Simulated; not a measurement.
**An F vacancy in perovskite LiBaF3, 39 atoms, charge +1**

Aim: the barrier for an atom's jump, from a relaxed start and a climbing-image band; single points by other levels frame it (PBEsol and HSE06).

Method: density functional theory, PAW datasets, plane waves.

## (1) The system as built

39 atoms (8 Ba, 8 Li, 23 F); a = 7.917 Å, b = 7.917 Å, c = 7.917 Å, α = 90.00°, β = 90.00°, γ = 90.00°. All atoms were shaken off their sites by about 0.02 Å along each axis. Defect site 1: (0.250, 0.250, 0.500).

The runs, in order: (2) PBEsol relaxation at the single k point (¼, ¼, ¼), on 1 × NVIDIA GB200 with 8 threads of Arm Neoverse-V2; (3) HSE06 single point at the single k point (¼, ¼, ¼), on 1 × NVIDIA GB200 with 8 threads of Arm Neoverse-V2; (4) PBEsol band at the single k point (¼, ¼, ¼), on 1 × NVIDIA GB200 with 8 threads of Arm Neoverse-V2; (5) HSE06 single point at the single k point (¼, ¼, ¼), on 1 × NVIDIA GB200 with 8 threads of Arm Neoverse-V2.

## (2) Relaxation of the positions (PBEsol)

in.yaml reads:

```yaml
crystal:
  lattice:
    - [7.917162, 0.000000, 0.000000]
    - [0.000000, 7.917162, 0.000000]
    - [0.000000, 0.000000, 7.917162]
  atoms:
    - { symbol: Ba, position: [0.999670, 0.997120, 0.993812] }
    - { symbol: Ba, position: [0.997950, 0.000992, 0.497901] }
    - { symbol: Ba, position: [0.000273, 0.499941, 0.998773] }
    - { symbol: Ba, position: [0.000076, 0.496524, 0.499039] }
    - { symbol: Ba, position: [0.498173, 0.001632, 0.001727] }
    - { symbol: Ba, position: [0.502577, 0.001422, 0.503546] }
    - { symbol: Ba, position: [0.499873, 0.498107, 0.999647] }
    - { symbol: Ba, position: [0.500635, 0.499564, 0.499084] }
    - { symbol: Li, position: [0.251507, 0.249432, 0.253149] }
    - { symbol: Li, position: [0.254644, 0.250916, 0.745879] }
    - { symbol: Li, position: [0.253221, 0.746862, 0.253698] }
    - { symbol: Li, position: [0.251569, 0.750241, 0.752438] }
    - { symbol: Li, position: [0.749453, 0.250372, 0.248257] }
    - { symbol: Li, position: [0.747262, 0.253192, 0.750080] }
    - { symbol: Li, position: [0.753436, 0.751624, 0.248816] }
    - { symbol: Li, position: [0.750654, 0.746994, 0.745406] }
    - { symbol: F, position: [0.253092, 0.252701, 0.998514] }
    - { symbol: F, position: [0.250627, 0.748902, 0.999241] }
    - { symbol: F, position: [0.254295, 0.747450, 0.503139] }
    - { symbol: F, position: [0.748483, 0.252551, 0.996813] }
    - { symbol: F, position: [0.748325, 0.256886, 0.500232] }
    - { symbol: F, position: [0.752477, 0.750867, 0.999377] }
    - { symbol: F, position: [0.749256, 0.747765, 0.501718] }
    - { symbol: F, position: [0.997908, 0.250400, 0.251502] }
    - { symbol: F, position: [0.003563, 0.248150, 0.750790] }
    - { symbol: F, position: [0.999564, 0.749173, 0.252486] }
    - { symbol: F, position: [0.000871, 0.750309, 0.746534] }
    - { symbol: F, position: [0.501072, 0.251412, 0.248474] }
    - { symbol: F, position: [0.499884, 0.250384, 0.746802] }
    - { symbol: F, position: [0.501624, 0.748833, 0.248827] }
    - { symbol: F, position: [0.500965, 0.746399, 0.751315] }
    - { symbol: F, position: [0.252271, 0.004468, 0.253651] }
    - { symbol: F, position: [0.246990, 0.003689, 0.748605] }
    - { symbol: F, position: [0.250773, 0.503230, 0.251936] }
    - { symbol: F, position: [0.251372, 0.499675, 0.748653] }
    - { symbol: F, position: [0.747554, 0.999017, 0.250076] }
    - { symbol: F, position: [0.749367, 0.001611, 0.748610] }
    - { symbol: F, position: [0.752423, 0.502208, 0.248299] }
    - { symbol: F, position: [0.750895, 0.497447, 0.751742] }
  symmetry: { detect: false }
kpoints:
  mp_grid: { grid: [1, 1, 1], shift: [0.25, 0.25, 0.25] }
hamiltonian:
  xc: pbesol
total_charge: 1
scf:
  occupations: { method: fermi_dirac, width: 0.01 }
relax:
  f_tol: 0.03
  max_steps: 80
  escape_saddle: false
  adjacent_minimum: "off"
output:
  forces: true
  eigenvalues: true
  populations: true
  charged_corrections: { epsilon: 12 }
```

Command:

```console
$ dft run in.yaml --threads 8 --pin off --max-ram 118750MiB --runs-dir r --events-out ev --progress --plain --backend cuda --devices 0, --max-vram 170GiB
```

The runs that follow: HSE06 single point; The band; HSE06 on the same atoms.

What does the calculation give? Wanted: for each run, top filled to lowest empty.

As calculated:

| level | time | top filled to lowest empty (eV) |
| --- | --- | --- |
| PBEsol, relaxation | 2.9 s (GPU) | 6.66 |
| HSE06 | 5.4 s (GPU) | 8.71 |
| HSE06, at the band's top | 5.6 s (GPU) | 9.37 |

```
                   quantity                             value
                 relaxation  6 recorded steps, 0.93 eV gained
              largest shift    0.18 Å (Li10 and others alike)
barrier forwards, backwards                     0.38, 0.38 eV
                       jump                       F by 2.53 Å
            band iterations                                 6
    top less start by HSE06                           0.41 eV
```

**In words.** Relaxation gains 0.93 eV, with shifts up to 0.18 Å (Li10 and others alike). The PBEsol barrier is 0.38 eV forwards and 0.38 eV back, about 15 times kT at 300 K, without charge corrections. The cell's size and k points aren't converged for it. The program's check left the order of the top open. On the same two geometries HSE06 gives 0.41 eV. At the same k points, PBEsol gives a spacing 2.05 eV smaller than the 8.71 eV of HSE06. In a defect cell this spacing can involve defect levels, so it need not be the gap.
